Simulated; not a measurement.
# SnGe7: relaxing the atoms and single point, part 2 of 2

Aim: for SnGe7, 2 runs in a chain (relaxing the atoms and single point).

DFT PBEsol, scalar-relativistic, plane waves, PAW, and further levels as typed in the inputs.

### 3 Single point: r2SCAN, mesh 4×4×4

It takes the final geometry of step 2.

input.yaml

```yaml
crystal:
  lattice:
    - [0.0, 5.761875, 5.761875]
    - [5.761875, 0.0, 5.761875]
    - [5.761875, 5.761875, 0.0]
  atoms:
    - { symbol: Sn, position: [2.39974e-05, -2.39974e-05, -2.39974e-05] }
    - { symbol: Ge, position: [7.76514e-05, -0.0001338282, 0.4998661718] }
    - { symbol: Ge, position: [7.76514e-05, 0.4998661718, -0.0001338282] }
    - { symbol: Sn, position: [2.39974e-05, 0.4999760026, 0.4999760026] }
    - { symbol: Ge, position: [0.1295223852, 0.129364858, 0.129364858] }
    - { symbol: Ge, position: [0.1348231902, 0.1151768098, 0.6151768098] }
    - { symbol: Ge, position: [0.1348231902, 0.6151768098, 0.1151768098] }
    - { symbol: Ge, position: [0.1295223852, 0.629364858, 0.629364858] }
    - { symbol: Ge, position: [0.499343227, 0.000656773, 0.000656773] }
    - { symbol: Ge, position: [0.5001900049, -0.0001338282, 0.4998661718] }
    - { symbol: Ge, position: [0.5001900049, 0.4998661718, -0.0001338282] }
    - { symbol: Ge, position: [0.499343227, 0.500656773, 0.500656773] }
    - { symbol: Ge, position: [0.6117478988, 0.129364858, 0.129364858] }
    - { symbol: Ge, position: [0.6242716451, 0.1257283549, 0.6257283549] }
    - { symbol: Ge, position: [0.6242716451, 0.6257283549, 0.1257283549] }
    - { symbol: Ge, position: [0.6117478988, 0.629364858, 0.629364858] }
scf:
  occupations: { method: gaussian, width: 0.01 }
  n_extra_bands: 8
output:
  eigenvalues: true
  eigenstates:
    kpoints: [[0, 0, 0], [0.5, 0.5, 0.5]]
    e_range: [-1.2, 2.2]
    unfold: { supercell_matrix: [[2, 0, 0], [0, 2, 0], [0, 0, 2]] }
hamiltonian:
  xc: r2scan
kpoints:
  mp_grid: { grid: [4, 4, 4] }
```

Run with:

```
dft run input.yaml --threads 8 --pin off --max-ram 16384MiB --backend cpu --events-out ev --progress --plain --runs-dir out
```

What it wrote:

```text
Warning: RAYON_NUM_THREADS=8 ignored (pool sized by the plan → 8); use --threads N
scf.n_extra_bands = 8 over 112 filled bands (N_el = 224.0): the run solves 120 bands
Engine: dft, x86_64-unknown-linux-gnu
Pseudopotentials: kind: paw
Pseudopotential: Sn, paw, valence charge 14, recommended cutoff 500 eV (meta_gga), Sn.paw
Pseudopotential: Ge, paw, valence charge 14, recommended cutoff 500 eV (meta_gga), Ge.paw
Functional definition: r2SCAN
  parameter k0 = 0.174
  parameter k1 = 0.065
  parameter a1 = 4.9479
  exchange = r2scan_x(k0 = k0, k1 = k1, a1 = a1)
  correlation = r2scan_c
Crystal: 16 atoms, lattice volume = 382.579 Å³
Basis set: ecut = 500 eV, 9721 PW (Γ), exchange–correlation on 240×240×240 points (64 copies of the dense FFT grid, shifted against one another)
Bands: 120, of which v1, the nominal top of the filled ones, is band 112 counted from 1 (111 counted from 0)
Symmetry: 8 space group operations
Space group: Amm2 (ITA 38), of the structure as read, at distance tolerance 7.3e-5 Å
k-points: 18 of 64 (time reversal used)
Non-local potential: Sn, projectors of the file, l = 0: 2, l = 1: 2, l = 2: 2, l = 3: 2
Non-local potential: Ge, projectors of the file, l = 0: 2, l = 1: 2, l = 2: 3, l = 3: 1
PAW form: soft (Blöchl's): semilocal exchange-correlation on the pseudo side does not see the compensation charge
PAW frozen core: Sn, regenerated for the run's functional (the file was generated under x = pbe(κ = 0.804, μ = 0.2195149727645171), c = pbe(β = 0.06672455060314922))
PAW frozen core: Ge, regenerated for the run's functional (the file was generated under x = pbe(κ = 0.804, μ = 0.2195149727645171), c = pbe(β = 0.06672455060314922))
PAW one-centre angular grid: Sn, 590 points (default); XC on 249 of its mesh's 2787 points in the sphere
PAW one-centre angular grid: Ge, 590 points (default); XC on 160 Gauss nodes
Initial density: superposition of atomic densities (neutral atoms: chi_scale 0, normalization atom), corrected by the library's trained network
Initial wavefunctions: pseudopotential atomic-orbital guess
Functional: x = r2scan, c = r2scan; τ floored in thin density (d = 2e-4 eV/Å³)
SCF iter   1: F=—  HF=-72317.206053 eV  |F-HF|=—  |Δ(HF+E_count)|=         —  Δρ=6.34e-3  dr2=6.56e-2  dr2_τ=3.83e-2  ethr=1.77e-3  ⟨swp⟩=6.2  Hψ=8149  notcnv=0
preconditioner: auto → Resta (q_TF=auto, 2.495 Å⁻¹)  ε∞=2.8  [insulator: Δε(μ)=0.071 eV  Ē_g=21.456 eV  σ=0.010 eV  W_gap=1.00  n_scr=112 (ndim 8)  ℏωp=28.4 eV  f_vac=0.076  D(μ)=0.00/eV (n_scr^D=0)  ε∞_Penn≈2.8]
SCF iter   2: F=—  HF=-72317.275413 eV  |F-HF|=—  |Δ(HF+E_count)|=   6.94e-2  Δρ=1.69e-3  dr2=6.36e-3  dr2_τ=1.93e-4  ethr=2.93e-5  ⟨swp⟩=3.0  Hψ=4920  notcnv=0  defer=41
SCF iter   3: F=—  HF=-72317.275463 eV  |F-HF|=—  |Δ(HF+E_count)|=   4.96e-5  Δρ=1.14e-3  dr2=2.10e-3  dr2_τ=2.62e-5  ethr=2.84e-6  ⟨swp⟩=2.0  Hψ=3801  notcnv=0  defer=41
SCF iter   4: F=—  HF=-72317.275675 eV  |F-HF|=—  |Δ(HF+E_count)|=   2.12e-4  Δρ=2.63e-4  dr2=1.94e-4  dr2_τ=1.88e-6  ethr=9.36e-7  ⟨swp⟩=2.0  Hψ=2620  notcnv=0  defer=41
SCF iter   5: F=—  HF=-72317.275670 eV  |F-HF|=—  |Δ(HF+E_count)|=   5.61e-6  Δρ=4.50e-5  dr2=6.05e-6  dr2_τ=8.81e-8  ethr=8.67e-8  ⟨swp⟩=2.0  Hψ=3055  notcnv=0  defer=41
SCF iter   6: F=—  HF=-72317.275462 eV  |F-HF|=—  |Δ(HF+E_count)|=   2.07e-4  Δρ=1.42e-5  dr2=9.15e-7  dr2_τ=9.87e-9  ethr=2.70e-9  ⟨swp⟩=2.0  Hψ=4135  notcnv=0  defer=41
SCF iter   7: F=—  HF=-72317.275462 eV  |F-HF|=—  |Δ(HF+E_count)|=   7.84e-8  Δρ=5.15e-6  dr2=1.36e-7  dr2_τ=1.71e-9  ethr=4.08e-10  ⟨swp⟩=2.0  Hψ=4135  notcnv=0  defer=41
SCF iter   8: F=-72317.275462 eV  HF=-72317.275462 eV  |F-HF|=1.16e-9  |Δ(HF+E_count)|=   9.10e-8  Δρ=1.40e-6  dr2=8.53e-9  dr2_τ=1.59e-10  ethr=4.46e-11  ⟨swp⟩=7.8  Hψ=6288  notcnv=0
SCF 1 converged in 8 iterations: F = -72317.275462 eV  dr2 = 8.53e-9
NSCF: frozen V_eff on 2 k-points
SCF converged after 8 iterations
Free energy (F): -72317.275462 eV
Harris-Foulkes:  -72317.275462 eV  (|F-HF|=1.16e-9)
Internal energy: -72317.275462 eV  (E = F + TS)
E sigma→0 (E₀):  -72317.275462 eV
Fermi energy:    8.445305 eV
--- Per-component energies (eV) ---
  E_band       = -2479.544115
  E_kinetic    = 1930.400572
  E_local      = -37055.850898  (includes V_loc(G=0)·N_el)
  E_nonlocal   = 5813.938659
  E_hartree    = 16608.472383
  E_xc         = -1716.027571
  E_vxc        = -1159.181678  (∫ρ·V_xc dr)
  E_paw        = -36800.101942  (= ΣΔE_a)
  E_vpaw       = -5292.502212  (= ΣTr[D̂ρ^β])
  E_aug_tail   = 0.000240  (compensation charges beyond the density's cutoff)
  E_vtau       = 66.707434  (kinetic-family band-sum trace: ∫τ·v_τ [+ j·A + Jᵃ·Aᵃ] dr)
  E_ewald      = -21084.376826
  E_core_change = -13.730081  (= ΣΔE_core)
  E_smearing   = -0.000000  (= −TS)
  E_closure    = -0.000000  (closes the sum)
  Σ components = -72317.275462   (vs F -72317.275462, Δ=0.00e0)
--- Band table (eV; the first three rows and the last of 18) ---
  k-point 0: bands = ["-17.2086", "-17.2061", "-17.1960", "-17.1932", "-17.1874", "-17.1829", "-17.1513", "-17.1380", "-17.1336", "-17.1325", "-17.1240", "-17.1207", "-17.1200", "-17.1150", "-17.1136", "-17.1118", "-17.1017", "-17.0984", "-17.0888", "-17.0828", "-17.0662", "-17.0645", "-17.0626", "-17.0604", "-17.0479", "-17.0349", "-17.0332", "-17.0301", "-17.0177", "-17.0121", "-16.9929", "-16.9873", "-16.9823", "-16.9820", "-16.9612", "-16.9604", "-16.9554", "-16.9383", "-16.9316", "-16.9284", "-16.8944", "-16.8920", "-16.8809", "-16.8788", "-16.8758", "-16.8756", "-16.8646", "-16.8600", "-16.8599", "-16.8592", "-16.8576", "-16.8550", "-16.8426", "-16.8346", "-16.8256", "-16.8208", "-16.8152", "-16.8139", "-16.8121", "-16.7922", "-16.7409", "-16.7374", "-16.7065", "-16.7001", "-16.6935", "-16.6915", "-16.6900", "-16.6874", "-16.6684", "-16.6650", "-13.7411", "-13.7387", "-13.7195", "-13.7160", "-13.7083", "-13.7058", "-13.6821", "-13.6730", "-13.6713", "-13.6669", "-4.6870", "-2.7043", "-2.7005", "-2.4827", "-2.4187", "-0.9002", "-0.8122", "-0.8074", "-0.8028", "-0.5197", "-0.2269", "0.6384", "0.6534", "0.7575", "0.8512", "5.1237", "5.1667", "5.1834", "5.1834", "5.2039", "5.2646", "6.6649", "6.6663", "6.8634", "6.8869", "6.9212", "6.9809", "7.0817", "7.1641", "8.1640", "8.3806", "8.4054", "8.4852", "8.4923", "8.5396", "8.8362", "9.0424", "9.2615", "9.2812", "9.2880"]
  k-point 1: bands = ["-17.2136", "-17.2124", "-17.1937", "-17.1932", "-17.1899", "-17.1847", "-17.1549", "-17.1494", "-17.1303", "-17.1287", "-17.1273", "-17.1236", "-17.1197", "-17.1146", "-17.1078", "-17.1049", "-17.0923", "-17.0889", "-17.0870", "-17.0779", "-17.0684", "-17.0675", "-17.0532", "-17.0512", "-17.0417", "-17.0308", "-17.0298", "-17.0274", "-17.0202", "-17.0144", "-16.9934", "-16.9911", "-16.9905", "-16.9841", "-16.9694", "-16.9647", "-16.9606", "-16.9438", "-16.9334", "-16.9311", "-16.8927", "-16.8899", "-16.8814", "-16.8803", "-16.8751", "-16.8710", "-16.8697", "-16.8641", "-16.8622", "-16.8595", "-16.8579", "-16.8573", "-16.8474", "-16.8426", "-16.8229", "-16.8221", "-16.8066", "-16.8058", "-16.8029", "-16.7917", "-16.7406", "-16.7381", "-16.7055", "-16.7010", "-16.6933", "-16.6919", "-16.6897", "-16.6878", "-16.6682", "-16.6658", "-13.7384", "-13.7369", "-13.7190", "-13.7165", "-13.7100", "-13.7079", "-13.6807", "-13.6743", "-13.6709", "-13.6679", "-4.4957", "-3.1463", "-2.6026", "-2.4837", "-2.3497", "-1.6909", "-1.4559", "-1.3333", "0.1039", "0.2320", "0.3688", "0.7438", "0.8921", "0.9515", "1.7160", "4.7021", "4.7070", "4.7507", "5.3336", "5.3527", "5.4116", "5.5460", "5.5893", "5.7460", "6.3091", "6.4638", "6.4965", "6.5944", "7.0935", "7.1525", "8.0495", "8.0832", "8.7703", "9.2316", "9.4780", "9.4816", "9.5548", "9.7596", "9.9488", "10.1841"]
  k-point 2: bands = ["-17.2175", "-17.2175", "-17.1934", "-17.1934", "-17.1891", "-17.1891", "-17.1565", "-17.1565", "-17.1305", "-17.1305", "-17.1250", "-17.1250", "-17.1185", "-17.1185", "-17.1004", "-17.1004", "-17.0825", "-17.0825", "-17.0771", "-17.0771", "-17.0726", "-17.0726", "-17.0334", "-17.0334", "-17.0321", "-17.0321", "-17.0254", "-17.0254", "-17.0182", "-17.0182", "-17.0087", "-17.0087", "-16.9911", "-16.9911", "-16.9718", "-16.9718", "-16.9549", "-16.9549", "-16.9349", "-16.9349", "-16.8863", "-16.8863", "-16.8851", "-16.8851", "-16.8777", "-16.8777", "-16.8646", "-16.8646", "-16.8617", "-16.8617", "-16.8590", "-16.8590", "-16.8486", "-16.8486", "-16.8210", "-16.8210", "-16.8010", "-16.8010", "-16.7934", "-16.7934", "-16.7395", "-16.7395", "-16.7033", "-16.7033", "-16.6928", "-16.6928", "-16.6888", "-16.6888", "-16.6673", "-16.6673", "-13.7351", "-13.7351", "-13.7178", "-13.7178", "-13.7113", "-13.7113", "-13.6775", "-13.6775", "-13.6697", "-13.6697", "-3.9428", "-3.9428", "-2.2959", "-2.2959", "-2.2760", "-2.2760", "-1.7650", "-1.7650", "0.6901", "0.6901", "0.7475", "0.7475", "1.2086", "1.2086", "3.5906", "3.5906", "4.5103", "4.5103", "4.5314", "4.5314", "4.8352", "4.8352", "5.7514", "5.7514", "5.9288", "5.9288", "5.9515", "5.9515", "7.4930", "7.4930", "7.5043", "7.5043", "9.1018", "9.1018", "9.8875", "9.8875", "9.9581", "9.9581", "10.1684", "10.1684"]
  k-point 17: bands = ["-17.2175", "-17.2175", "-17.1952", "-17.1952", "-17.1899", "-17.1899", "-17.1557", "-17.1557", "-17.1361", "-17.1361", "-17.1311", "-17.1311", "-17.1144", "-17.1144", "-17.0930", "-17.0930", "-17.0859", "-17.0859", "-17.0734", "-17.0734", "-17.0684", "-17.0684", "-17.0356", "-17.0356", "-17.0319", "-17.0319", "-17.0175", "-17.0175", "-17.0142", "-17.0142", "-17.0055", "-17.0055", "-16.9938", "-16.9938", "-16.9750", "-16.9750", "-16.9657", "-16.9657", "-16.9338", "-16.9338", "-16.8860", "-16.8860", "-16.8824", "-16.8824", "-16.8806", "-16.8806", "-16.8654", "-16.8654", "-16.8639", "-16.8639", "-16.8573", "-16.8573", "-16.8460", "-16.8460", "-16.8236", "-16.8236", "-16.8008", "-16.8008", "-16.7938", "-16.7938", "-16.7395", "-16.7395", "-16.7032", "-16.7032", "-16.6928", "-16.6928", "-16.6880", "-16.6880", "-16.6665", "-16.6665", "-13.7351", "-13.7351", "-13.7178", "-13.7178", "-13.7112", "-13.7112", "-13.6775", "-13.6775", "-13.6697", "-13.6697", "-3.5564", "-3.5564", "-3.3156", "-3.3156", "-1.9202", "-1.9202", "-1.5402", "-1.5402", "0.4612", "0.4612", "0.6934", "0.6934", "2.7573", "2.7573", "3.1381", "3.1381", "3.9802", "3.9802", "4.1380", "4.1380", "5.3856", "5.3856", "5.4095", "5.4095", "5.5146", "5.5146", "5.8109", "5.8109", "6.6447", "6.6447", "6.8558", "6.8558", "10.7756", "10.7756", "10.7846", "10.7846", "10.9732", "10.9732", "11.2568", "11.2568"]
```

It took 13 s on 8 threads of Intel Xeon 6975P-C (Granite Rapids), shared host; peak memory 3.4 GiB.

### 4 The runs side by side

This closing draws on all 2 parts.

| step | level | k mesh | volume (Å³/atom) | pressure (GPa) | energy (eV) | gap on the mesh (eV) | time |
| --- | --- | --- | --- | --- | --- | --- | --- |
| 2 | PBEsol | 6×6×6 | 23.91 | 1.0 | -71447.907 | n/a | 56 s |
| 3 | r2SCAN | 4×4×4 | 23.91 | n/a | -72317.275 | 0.08 | 13 s |

Totals of different systems or levels have different zeros; only balanced differences at one level mean anything.

In words: The rows set the runs side by side; convergence of the settings was not tested in this session.
